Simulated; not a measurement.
# ThSb (NiAs type): from the first guess to the electronic structure, part 2 of 3

Aim: bring ThSb (NiAs type) to zero pressure, then compute its bands, density of states and charges. The cell was built by placing the elements on the sites of a structure type; the runs don't test whether it is the stable form.

DFT PBEsol, scalar-relativistic, plane waves, PAW. Earlier steps stand in the parts before.

### Step 5. Next volume: 35.870 Å³/atom, shape and atoms relaxed (PBEsol, 4×4×4 mesh)

input.yaml reads:

```yaml
crystal:
  lattice:
    - [4.6599961338, 0.0, 0.0]
    - [-2.3299980669, 4.0356750334, 0.0]
    - [0.0, 0.0, 7.629300558]
  atoms:
    - { symbol: Th, position: [0.0, 0.0, 0.0] }
    - { symbol: Th, position: [0.0, 0.0, 0.5] }
    - { symbol: Sb, position: [0.3333333333, 0.6666666667, 0.25] }
    - { symbol: Sb, position: [0.6666666667, 0.3333333333, 0.75] }
basis:
  ecutwfc: 420
  ecutrho_ratio: 4
kpoints:
  mp_grid: { grid: [4, 4, 4] }
hamiltonian:
  xc: pbesol
scf:
  occupations: { method: gaussian, width: 0.05 }
output:
  forces: true
  stress: true
  eigenvalues: true
relax:
  f_tol: 0.04
  max_steps: 40
  cell: { stress_tol: 0.4, fix: [volume] }
```

The run is started by

```sh
> dft run input.yaml --threads 4 --pin off --max-ram 4096MiB --backend cpu --events-out ev --progress --plain --runs-dir out
```

The program printed:

```text
Warning: RAYON_NUM_THREADS=4 ignored (pool sized by the plan → 4); use --threads N
Engine: dft, aarch64-unknown-linux-gnu
Pseudopotentials: kind: paw
Pseudopotential: Th, paw, valence charge 12, recommended cutoff 420 eV (normal), Th.paw
Pseudopotential: Sb, paw, valence charge 15, recommended cutoff 420 eV (normal), Sb.paw
Functional definition: PBEsol
  exchange = pbesol_x
  correlation = pbesol_c
Crystal: 4 atoms, lattice volume = 143.478 Å³
Basis set: ecut = 420 eV, 2779 PW (Γ), exchange–correlation on 64×64×108 points (8 copies of the dense FFT grid, shifted against one another)
Bands: 33, of which v1, the nominal top of the filled ones, is band 27 counted from 1 (26 counted from 0)
Symmetry: 24 space group operations
Space group: P63/mmc (ITA 194), of the structure as read, at distance tolerance 5.2e-5 Å
k-points: 12 of 64
Non-local potential: Th, projectors of the file, l = 0: 3, l = 1: 2, l = 2: 2, l = 3: 3
Non-local potential: Sb, projectors of the file, l = 0: 2, l = 1: 2, l = 2: 2, l = 3: 2
PAW form: soft (Blöchl's): semilocal exchange-correlation on the pseudo side does not see the compensation charge
PAW frozen core: Th, regenerated for the run's functional, and the local potential with it (the file was generated under x = pbe(κ = 0.804, μ = 0.2195149727645171), c = pbe(β = 0.06672455060314922))
PAW frozen core: Sb, regenerated for the run's functional, and the local potential with it (the file was generated under x = pbe(κ = 0.804, μ = 0.2195149727645171), c = pbe(β = 0.06672455060314922))
PAW one-centre angular grid: Th, 590 points (default); XC on 64 Gauss nodes
PAW one-centre angular grid: Sb, 590 points (default); XC on 64 Gauss nodes
Initial density: superposition of atomic densities (neutral atoms: chi_scale 0, normalization atom), corrected by the library's trained network
Initial wavefunctions: pseudopotential atomic-orbital guess
Functional: x = pbesol(κ = 0.804, μ = 0.12345679012345678), c = pbesol(β = 0.046)
SCF iter   1: F=—  HF=-38931.174965 eV  |F-HF|=—  |Δ(HF+E_count)|=         —  Δρ=2.80e-3  dr2=1.55e-2  ethr=1.77e-3  ⟨swp⟩=6.5  Hψ=1668  notcnv=0
preconditioner: auto → Resta (q_TF=auto, 2.318 Å⁻¹)  ε∞=9.3  [insulator: Δε(μ)=0.160 eV  Ē_g=4.562 eV  σ=0.050 eV  W_gap=0.84  n_scr=34 (ndim 8)  ℏωp=13.2 eV  f_vac=0.000  D(μ)=2.79/eV (n_scr^D=22)  ε∞_Penn≈9.3]
SCF iter   2: F=—  HF=-38931.169575 eV  |F-HF|=—  |Δ(HF+E_count)|=   5.39e-3  Δρ=1.69e-3  dr2=5.45e-3  ethr=2.87e-5  ⟨swp⟩=2.4  Hψ=798  notcnv=0  defer=2
SCF iter   3: F=—  HF=-38931.168524 eV  |F-HF|=—  |Δ(HF+E_count)|=   1.05e-3  Δρ=4.60e-4  dr2=2.16e-4  ethr=1.01e-5  ⟨swp⟩=2.2  Hψ=722  notcnv=0  defer=2
SCF iter   4: F=—  HF=-38931.168427 eV  |F-HF|=—  |Δ(HF+E_count)|=   9.68e-5  Δρ=1.03e-4  dr2=2.81e-5  ethr=4.00e-7  ⟨swp⟩=2.0  Hψ=684  notcnv=0  defer=2
SCF iter   5: F=—  HF=-38931.168432 eV  |F-HF|=—  |Δ(HF+E_count)|=   4.46e-6  Δρ=4.35e-5  dr2=3.38e-6  ethr=5.20e-8  ⟨swp⟩=2.0  Hψ=513  notcnv=0  defer=4
SCF iter   6: F=—  HF=-38931.168431 eV  |F-HF|=—  |Δ(HF+E_count)|=   4.10e-7  Δρ=8.29e-6  dr2=1.56e-7  ethr=6.25e-9  ⟨swp⟩=2.0  Hψ=685  notcnv=0  defer=4
SCF iter   7: F=-38931.168431 eV  HF=-38931.168431 eV  |F-HF|=9.40e-9  |Δ(HF+E_count)|=   2.14e-8  Δρ=3.11e-6  dr2=1.56e-8  ethr=1.85e-10  ⟨swp⟩=13.1  Hψ=1964  notcnv=0
SCF 1 converged in 7 iterations: F = -38931.168431 eV  dr2 = 1.56e-8
relax step   1: F+E_penalty+E_count = -38931.16843125 eV  Δ(F+E_penalty+E_count) = +0.000e0 eV  max|allowed force component| = 2.313e-17 eV/Å  Δτ_max = 0.0000 Å  P = -6.470 GPa  Ω = 143.478 Å³  fix = [volume]  reactions: volume -6.470 GPa  (7 SCF iters, dr2 threshold 1.00e-7 eV, accepted)
[... 11 lines left out ...]
relax step   2: F+E_penalty+E_count = -38931.17350140 eV  Δ(F+E_penalty+E_count) = -5.070e-3 eV  max|allowed force component| = 5.551e-17 eV/Å  Δτ_max = 0.0000 Å  P = -6.644 GPa  Ω = 143.478 Å³  energy of the carried Pulay correction = -5.722e-6 eV  fix = [volume]  reactions: volume -6.644 GPa  (5 SCF iters, dr2 threshold 4.00e-7 eV, accepted)
[... 8 lines left out ...]
relax step   3: F+E_penalty+E_count = -38931.17349385 eV  Δ(F+E_penalty+E_count) = +7.554e-6 eV  max|allowed force component| = 3.238e-17 eV/Å  Δτ_max = 0.0000 Å  P = -6.643 GPa  Ω = 143.478 Å³  fix = [volume]  reactions: volume -6.643 GPa  stress off target by 7.74e-2 GPa on what of the cell is left free  SCF on the basis re-selected at this cell (its energy is not comparable with the rows above)  (3 SCF iters)
basis re-selected at this cell: Δ(F+E_penalty+E_count) = +7.554e-6 eV, ΔP = +0.000 GPa vs the last step (what re-selecting the basis moved, of the pressure what is left beyond the Pulay correction that the steps carried, after the strain that the cell walked since its last selection, with what the two solves' SCF thresholds leave and, on support functions, any second-order correction that the steps lacked; it is no measure of the basis error at this ecutwfc). This SCF's stress stands 7.74e-2 GPa from its target on what of the cell is left free (relax.cell.stress_tol is 4.00e-1 GPa) and its largest allowed force component is 3.24e-17 eV/Å (relax.f_tol is 4.00e-2 eV/Å): within both
SCF converged after 3 iterations
Free energy (F): -38931.173494 eV
Harris-Foulkes:  -38931.173494 eV  (|F-HF|=4.37e-11)
Internal energy: -38931.169628 eV  (E = F + TS)
E sigma→0 (E₀):  -38931.171561 eV
Entropy (-TS):   -0.003866 eV (-0.967 meV/atom)
Fermi energy:    10.879145 eV
--- Per-component energies (eV) ---
  E_band       = -426.950850
  E_kinetic    = 857.868511
  E_local      = -4324.408615  (includes V_loc(G=0)·N_el)
  E_nonlocal   = 1048.547362
  E_hartree    = 1812.316674
  E_xc         = -1043.599875
  E_vxc        = -544.628150  (∫ρ·V_xc dr)
  E_paw        = -32749.676081  (= ΣΔE_a)
  E_vpaw       = -1088.963766  (= ΣTr[D̂ρ^β])
  E_aug_tail   = -0.000005  (compensation charges beyond the density's cutoff)
  E_ewald      = -4533.155970
  E_core_change = 0.938371  (= ΣΔE_core)
  E_smearing   = -0.003866  (= −TS)
  E_closure    = 0.000000  (closes the sum)
  Σ components = -38931.173494   (vs F -38931.173494, Δ=0.00e0)
--- Forces (eV/Å), atoms counted from 1 ---
  atom   1  Th    -0.00000000    -0.00000000     0.00000000
  atom   2  Th    -0.00000000     0.00000000     0.00000000
  atom   3  Sb     0.00000000    -0.00000000    -0.00000000
  atom   4  Sb     0.00000000     0.00000000     0.00000000
  max |Σ_I F_I| component: 9.25e-18 eV/Å
--- Stress (GPa, compression-positive) ---
       -6.681998       0.000000       0.000000
        0.000000      -6.681998       0.000000
        0.000000       0.000000      -6.565899
  P = ⅓ Tr σ = -6.6433 GPa (-66.433 kbar)
--- Band table (eV; the first three rows and the last of 12) ---
  k-point 0: bands = ["-29.5569", "-29.5287", "-17.5004", "-17.5004", "-17.5003", "-17.5003", "-17.4821", "-17.4821", "-17.4809", "-17.4809", "-17.4769", "-17.4764", "-7.6729", "-7.3439", "-7.3439", "-7.2637", "-7.2637", "-6.9447", "0.9911", "2.3819", "6.4302", "8.3060", "8.3060", "9.7115", "9.8467", "9.9131", "9.9131", "11.1935", "11.1935", "11.4065", "11.4065", "11.5833", "11.9754"]
[... 3 lines left out ...]
--- Relaxed structure (2 steps of the walk, 2 accepted, 1 SCFs on fresh bases) ---
  F+E_penalty+E_count = -38931.17349385 eV   max|allowed force component| = 3.238e-17 eV/Å   (the final SCF, on the basis selected at the relaxed cell)
  cell:  # Å, volume = 143.4784 Å³
    - [4.632225825328235, 0.0, 0.0]
    - [-2.3161129126641176, 4.011625240800591, 0.0]
    - [0.0, 0.0, 7.7210504488465785]
  atoms:
    - { symbol: Th, position: [-6.25916481125948e-35, -1.286273798129061e-34, -5.916529664602559e-37] }
    - { symbol: Th, position: [-6.234309278928482e-35, -1.2813026916628614e-34, 0.5000000000000001] }
    - { symbol: Sb, position: [0.33333333333333326, 0.6666666666666665, 0.25000000000000006] }
    - { symbol: Sb, position: [0.6666666666666666, 0.33333333333333326, 0.7500000000000001] }
```

Run time: 6.5 s. Hardware: 4 threads of Arm Neoverse N1, shared host; peak memory 0.5 GiB.

Relaxation path:

```csv
step,energy from step 1 (meV/atom),largest force component (eV/Å),pressure (GPa),volume (Å³/atom)
1,0.0,0.000,-6.47,35.870
2,-1.3,0.000,-6.64,35.870
3,-1.3,0.000,-6.64,35.870
```

Step 1 is the start. Step 3 repeats the geometry before it on a plane-wave basis chosen anew for the final cell, which leaves the energy as it was.

This gives: volume 35.870 Å³/atom, pressure -6.64 GPa, no gap.

### Step 6. Next volume: 34.076 Å³/atom, shape and atoms relaxed (PBEsol, 4×4×4 mesh)

Changes to input.yaml since step 5:

```diff
@@ -2,5 +2,5 @@
   lattice:
-    - [4.6599961338, 0.0, 0.0]
-    - [-2.3299980669, 4.0356750334, 0.0]
-    - [0.0, 0.0, 7.629300558]
+    - [4.5536983528, 0.0, 0.0]
+    - [-2.2768491764, 3.9436184547, 0.0]
+    - [0.0, 0.0, 7.5901599008]
   atoms:
```

The run is started by

```sh
> dft run input.yaml --threads 4 --pin off --max-ram 4096MiB --backend cpu --events-out ev --progress --plain --runs-dir out
```

The program printed:

```text
Warning: RAYON_NUM_THREADS=4 ignored (pool sized by the plan → 4); use --threads N
Engine: dft, aarch64-unknown-linux-gnu
Pseudopotentials: kind: paw
Pseudopotential: Th, paw, valence charge 12, recommended cutoff 420 eV (normal), Th.paw
Pseudopotential: Sb, paw, valence charge 15, recommended cutoff 420 eV (normal), Sb.paw
Functional definition: PBEsol
  exchange = pbesol_x
  correlation = pbesol_c
Crystal: 4 atoms, lattice volume = 136.304 Å³
Basis set: ecut = 420 eV, 2695 PW (Γ), exchange–correlation on 64×64×108 points (8 copies of the dense FFT grid, shifted against one another)
Bands: 33, of which v1, the nominal top of the filled ones, is band 27 counted from 1 (26 counted from 0)
Symmetry: 24 space group operations
Space group: P63/mmc (ITA 194), of the structure as read, at distance tolerance 5.1e-5 Å
k-points: 12 of 64
Non-local potential: Th, projectors of the file, l = 0: 3, l = 1: 2, l = 2: 2, l = 3: 3
Non-local potential: Sb, projectors of the file, l = 0: 2, l = 1: 2, l = 2: 2, l = 3: 2
PAW form: soft (Blöchl's): semilocal exchange-correlation on the pseudo side does not see the compensation charge
PAW frozen core: Th, regenerated for the run's functional, and the local potential with it (the file was generated under x = pbe(κ = 0.804, μ = 0.2195149727645171), c = pbe(β = 0.06672455060314922))
PAW frozen core: Sb, regenerated for the run's functional, and the local potential with it (the file was generated under x = pbe(κ = 0.804, μ = 0.2195149727645171), c = pbe(β = 0.06672455060314922))
PAW one-centre angular grid: Th, 590 points (default); XC on 64 Gauss nodes
PAW one-centre angular grid: Sb, 590 points (default); XC on 64 Gauss nodes
Initial density: superposition of atomic densities (neutral atoms: chi_scale 0, normalization atom), corrected by the library's trained network
Initial wavefunctions: pseudopotential atomic-orbital guess
Functional: x = pbesol(κ = 0.804, μ = 0.12345679012345678), c = pbesol(β = 0.046)
SCF iter   1: F=—  HF=-38931.417332 eV  |F-HF|=—  |Δ(HF+E_count)|=         —  Δρ=3.19e-3  dr2=1.98e-2  ethr=1.77e-3  ⟨swp⟩=6.5  Hψ=1660  notcnv=0
preconditioner: auto → Resta (q_TF=auto, 2.338 Å⁻¹)  ε∞=9.3  [insulator: Δε(μ)=0.191 eV  Ē_g=4.677 eV  σ=0.050 eV  W_gap=0.86  n_scr=34 (ndim 8)  ℏωp=13.5 eV  f_vac=0.000  D(μ)=3.01/eV (n_scr^D=22)  ε∞_Penn≈9.3]
SCF iter   2: F=—  HF=-38931.410386 eV  |F-HF|=—  |Δ(HF+E_count)|=   6.95e-3  Δρ=1.88e-3  dr2=6.54e-3  ethr=3.66e-5  ⟨swp⟩=2.8  Hψ=715  notcnv=0  defer=1
SCF iter   3: F=—  HF=-38931.408937 eV  |F-HF|=—  |Δ(HF+E_count)|=   1.45e-3  Δρ=3.91e-4  dr2=1.67e-4  ethr=1.21e-5  ⟨swp⟩=3.1  Hψ=835  notcnv=0  defer=1
SCF iter   4: F=—  HF=-38931.408879 eV  |F-HF|=—  |Δ(HF+E_count)|=   5.83e-5  Δρ=9.78e-5  dr2=2.12e-5  ethr=3.09e-7  ⟨swp⟩=2.0  Hψ=677  notcnv=0  defer=1
SCF iter   5: F=—  HF=-38931.408875 eV  |F-HF|=—  |Δ(HF+E_count)|=   3.68e-6  Δρ=4.86e-5  dr2=2.81e-6  ethr=3.92e-8  ⟨swp⟩=2.0  Hψ=686  notcnv=0  defer=5
SCF iter   6: F=-38931.408875 eV  HF=-38931.408875 eV  |F-HF|=8.92e-9  |Δ(HF+E_count)|=   4.02e-7  Δρ=7.02e-6  dr2=8.41e-8  ethr=1.85e-10  ⟨swp⟩=11.8  Hψ=2350  notcnv=0
SCF 1 converged in 6 iterations: F = -38931.408875 eV  dr2 = 8.41e-8
relax step   1: F+E_penalty+E_count = -38931.40887456 eV  Δ(F+E_penalty+E_count) = +0.000e0 eV  max|allowed force component| = 3.816e-17 eV/Å  Δτ_max = 0.0000 Å  P = -3.727 GPa  Ω = 136.304 Å³  fix = [volume]  reactions: volume -3.727 GPa  (6 SCF iters, dr2 threshold 1.00e-7 eV, accepted)
[... 11 lines left out ...]
relax step   2: F+E_penalty+E_count = -38931.41466072 eV  Δ(F+E_penalty+E_count) = -5.786e-3 eV  max|allowed force component| = 9.136e-17 eV/Å  Δτ_max = 0.0000 Å  P = -3.914 GPa  Ω = 136.304 Å³  energy of the carried Pulay correction = -6.867e-6 eV  fix = [volume]  reactions: volume -3.914 GPa  (5 SCF iters, dr2 threshold 4.00e-7 eV, accepted)
[... 8 lines left out ...]
relax step   3: F+E_penalty+E_count = -38931.41466567 eV  Δ(F+E_penalty+E_count) = -4.950e-6 eV  max|allowed force component| = 1.018e-16 eV/Å  Δτ_max = 0.0000 Å  P = -3.914 GPa  Ω = 136.304 Å³  fix = [volume]  reactions: volume -3.914 GPa  stress off target by 1.43e-1 GPa on what of the cell is left free  SCF on the basis re-selected at this cell (its energy is not comparable with the rows above)  (3 SCF iters)
basis re-selected at this cell: Δ(F+E_penalty+E_count) = -4.950e-6 eV, ΔP = +0.000 GPa vs the last step (what re-selecting the basis moved, of the pressure what is left beyond the Pulay correction that the steps carried, after the strain that the cell walked since its last selection, with what the two solves' SCF thresholds leave and, on support functions, any second-order correction that the steps lacked; it is no measure of the basis error at this ecutwfc). This SCF's stress stands 1.43e-1 GPa from its target on what of the cell is left free (relax.cell.stress_tol is 4.00e-1 GPa) and its largest allowed force component is 1.02e-16 eV/Å (relax.f_tol is 4.00e-2 eV/Å): within both
SCF converged after 3 iterations
Free energy (F): -38931.414666 eV
Harris-Foulkes:  -38931.414666 eV  (|F-HF|=2.69e-10)
Internal energy: -38931.410518 eV  (E = F + TS)
E sigma→0 (E₀):  -38931.412592 eV
Entropy (-TS):   -0.004148 eV (-1.037 meV/atom)
Fermi energy:    11.555060 eV
--- Per-component energies (eV) ---
  E_band       = -387.997951
  E_kinetic    = 862.065668
  E_local      = -4206.474560  (includes V_loc(G=0)·N_el)
  E_nonlocal   = 1048.963490
  E_hartree    = 1771.939761
  E_xc         = -1045.634967
  E_vxc        = -547.299007  (∫ρ·V_xc dr)
  E_paw        = -32749.834130  (= ΣΔE_a)
  E_vpaw       = -1089.133439  (= ΣTr[D̂ρ^β])
  E_aug_tail   = -0.000005  (compensation charges beyond the density's cutoff)
  E_ewald      = -4613.374146
  E_core_change = 0.938371  (= ΣΔE_core)
  E_smearing   = -0.004148  (= −TS)
  E_closure    = 0.000000  (closes the sum)
  Σ components = -38931.414666   (vs F -38931.414666, Δ=0.00e0)
--- Forces (eV/Å), atoms counted from 1 ---
  atom   1  Th     0.00000000    -0.00000000     0.00000000
  atom   2  Th    -0.00000000    -0.00000000     0.00000000
  atom   3  Sb     0.00000000    -0.00000000    -0.00000000
  atom   4  Sb     0.00000000     0.00000000     0.00000000
  max |Σ_I F_I| component: 4.63e-17 eV/Å
--- Stress (GPa, compression-positive) ---
       -3.985070      -0.000000      -0.000000
        0.000000      -3.985070       0.000000
       -0.000000       0.000000      -3.770650
  P = ⅓ Tr σ = -3.9136 GPa (-39.136 kbar)
--- Band table (eV; the first three rows and the last of 12) ---
  k-point 0: bands = ["-28.6992", "-28.6684", "-16.7956", "-16.7956", "-16.7955", "-16.7955", "-16.7738", "-16.7738", "-16.7722", "-16.7722", "-16.7686", "-16.7679", "-6.9223", "-6.5008", "-6.5008", "-6.4139", "-6.4139", "-6.1276", "1.5302", "3.0902", "6.9594", "8.9812", "8.9812", "10.3302", "10.5068", "10.6359", "10.6359", "11.9518", "11.9518", "12.1164", "12.1164", "12.3134", "12.7918"]
[... 3 lines left out ...]
--- Relaxed structure (2 steps of the walk, 2 accepted, 1 SCFs on fresh bases) ---
  F+E_penalty+E_count = -38931.41466567 eV   max|allowed force component| = 1.018e-16 eV/Å   (the final SCF, on the basis selected at the relaxed cell)
  cell:  # Å, volume = 136.3045 Å³
    - [4.525190174593277, 0.0, 0.0]
    - [-2.2625950872966385, 3.918929648153517, 0.0]
    - [0.0, 0.0, 7.686095413969437]
  atoms:
    - { symbol: Th, position: [1.13547725296375e-36, 5.087147878145742e-37, 0.0] }
    - { symbol: Th, position: [-8.993818982945465e-37, -3.561003514702019e-36, 0.5] }
    - { symbol: Sb, position: [0.33333333333333337, 0.6666666666666667, 0.25] }
    - { symbol: Sb, position: [0.6666666666666665, 0.33333333333333337, 0.75] }
```

Run time: 6.2 s. Hardware: 4 threads of Arm Neoverse N1, shared host; peak memory 0.5 GiB.

The steps of the relaxation:

```csv
step,energy from step 1 (meV/atom),largest force component (eV/Å),pressure (GPa),volume (Å³/atom)
1,0.0,0.000,-3.73,34.076
2,-1.4,0.000,-3.91,34.076
3,-1.4,0.000,-3.91,34.076
```

Step 1 is the start. Step 3 repeats the geometry before it on a plane-wave basis chosen anew for the final cell, which leaves the energy as it was.

In short: volume 34.076 Å³/atom, pressure -3.91 GPa, metallic.

### Step 7. Next volume: 32.372 Å³/atom, shape and atoms relaxed (PBEsol, 4×4×4 mesh)

Changes to input.yaml since step 6:

```diff
@@ -2,5 +2,5 @@
   lattice:
-    - [4.5536983528, 0.0, 0.0]
-    - [-2.2768491764, 3.9436184547, 0.0]
-    - [0.0, 0.0, 7.5901599008]
+    - [4.4484772162, 0.0, 0.0]
+    - [-2.2242386081, 3.8524942774, 0.0]
+    - [0.0, 0.0, 7.5557974386]
   atoms:
```

The run is started by

```sh
> dft run input.yaml --threads 4 --pin off --max-ram 4096MiB --backend cpu --events-out ev --progress --plain --runs-dir out
```

The program printed (excerpt; [...] marks lines left out):

```text
Warning: RAYON_NUM_THREADS=4 ignored (pool sized by the plan → 4); use --threads N
[...]
Pseudopotentials: kind: paw
Pseudopotential: Th, paw, valence charge 12, recommended cutoff 420 eV (normal), Th.paw
Pseudopotential: Sb, paw, valence charge 15, recommended cutoff 420 eV (normal), Sb.paw
Functional definition: PBEsol
[...]
Crystal: 4 atoms, lattice volume = 129.489 Å³
[...]
  cell:  # Å, volume = 129.4892 Å³
    - [4.416703589530315, 0.0, 5.644853930740943e-35]
    - [-2.2083517947651576, 3.824977509519171, -7.711013870044573e-35]
    - [9.587859125311439e-35, -9.587859125311439e-35, 7.664900813321477]
  atoms:
    - { symbol: Th, position: [-1.5847569761625922e-35, 6.932451998022716e-35, -2.1241194372464184e-36] }
    - { symbol: Th, position: [-1.1699741615708662e-34, 6.906414619626386e-35, 0.5] }
    - { symbol: Sb, position: [0.3333333333333333, 0.6666666666666666, 0.25] }
    - { symbol: Sb, position: [0.6666666666666666, 0.3333333333333333, 0.75] }
```

Wall time 5.9 s (4 threads of Arm Neoverse N1, shared host); peak memory 0.49 GiB.

Relaxation path:

```csv
step,energy from step 1 (meV/atom),largest force component (eV/Å),pressure (GPa),volume (Å³/atom)
1,0.0,0.000,-0.24,32.372
2,-1.9,0.000,-0.47,32.372
3,-1.9,0.000,-0.47,32.372
```

Step 1 is the start. Step 3 repeats the geometry before it on a plane-wave basis chosen anew for the final cell, which leaves the energy as it was. The run keeps the 24 symmetry operations that it found, so it can't reach a distortion that breaks them.

This gives: volume 32.372 Å³/atom, pressure -0.47 GPa, a metal on this mesh.

### Step 8. Volume 32.172 Å³/atom, shape and atoms relaxed (PBEsol, 4×4×4 mesh)

Changes to input.yaml since step 7:

```diff
@@ -2,5 +2,5 @@
   lattice:
-    - [4.4484772162, 0.0, 0.0]
-    - [-2.2242386081, 3.8524942774, 0.0]
-    - [0.0, 0.0, 7.5557974386]
+    - [4.4075910787, 0.0, 0.0]
+    - [-2.2037955394, 3.8170858437, 0.0]
+    - [0.0, 0.0, 7.6490866456]
   atoms:
@@ -24,4 +24,4 @@
 relax:
-  f_tol: 0.04
+  f_tol: 0.01
   max_steps: 40
-  cell: { stress_tol: 0.4, fix: [volume] }
+  cell: { stress_tol: 0.1, fix: [volume] }
```

The run is started by

```sh
> dft run input.yaml --threads 4 --pin off --max-ram 4096MiB --backend cpu --events-out ev --progress --plain --runs-dir out
```

The program printed (excerpt; [...] marks lines left out):

```text
Warning: RAYON_NUM_THREADS=4 ignored (pool sized by the plan → 4); use --threads N
[...]
Pseudopotentials: kind: paw
Pseudopotential: Th, paw, valence charge 12, recommended cutoff 420 eV (normal), Th.paw
Pseudopotential: Sb, paw, valence charge 15, recommended cutoff 420 eV (normal), Sb.paw
Functional definition: PBEsol
[...]
Crystal: 4 atoms, lattice volume = 128.689 Å³
[...]
  cell:  # Å, volume = 128.6894 Å³
    - [4.39681401329128, 2.8797009096568437e-11, 0.0]
    - [-2.198407006670579, 3.807752631211261, 0.0]
    - [0.0, 0.0, 7.686630073753841]
  atoms:
    - { symbol: Th, position: [1.4689602872043314e-34, 1.5767345347935706e-36, 4.196426827628918e-36] }
    - { symbol: Th, position: [1.4374255964860028e-34, -4.7302036088006036e-36, 0.5] }
    - { symbol: Sb, position: [0.3333333333333334, 0.6666666666666667, 0.25] }
    - { symbol: Sb, position: [0.6666666666666666, 0.33333333333333337, 0.75] }
```

Run time: 5.7 s. Hardware: 4 threads of Arm Neoverse N1, shared host; peak memory 0.49 GiB.

Relaxation path:

```csv
step,energy from step 1 (meV/atom),largest force component (eV/Å),pressure (GPa),volume (Å³/atom)
1,0.0,0.000,0.03,32.172
2,-0.2,0.000,-0.06,32.172
3,-0.2,0.000,-0.06,32.172
```

Step 1 is the start. Step 3 repeats the geometry before it on a plane-wave basis chosen anew for the final cell, which leaves the energy as it was. The run keeps the 24 symmetry operations that it found, so it can't reach a distortion that breaks them.

This gives: volume 32.172 Å³/atom, pressure -0.06 GPa, no gap.

(Continued in part 3 of 3.)
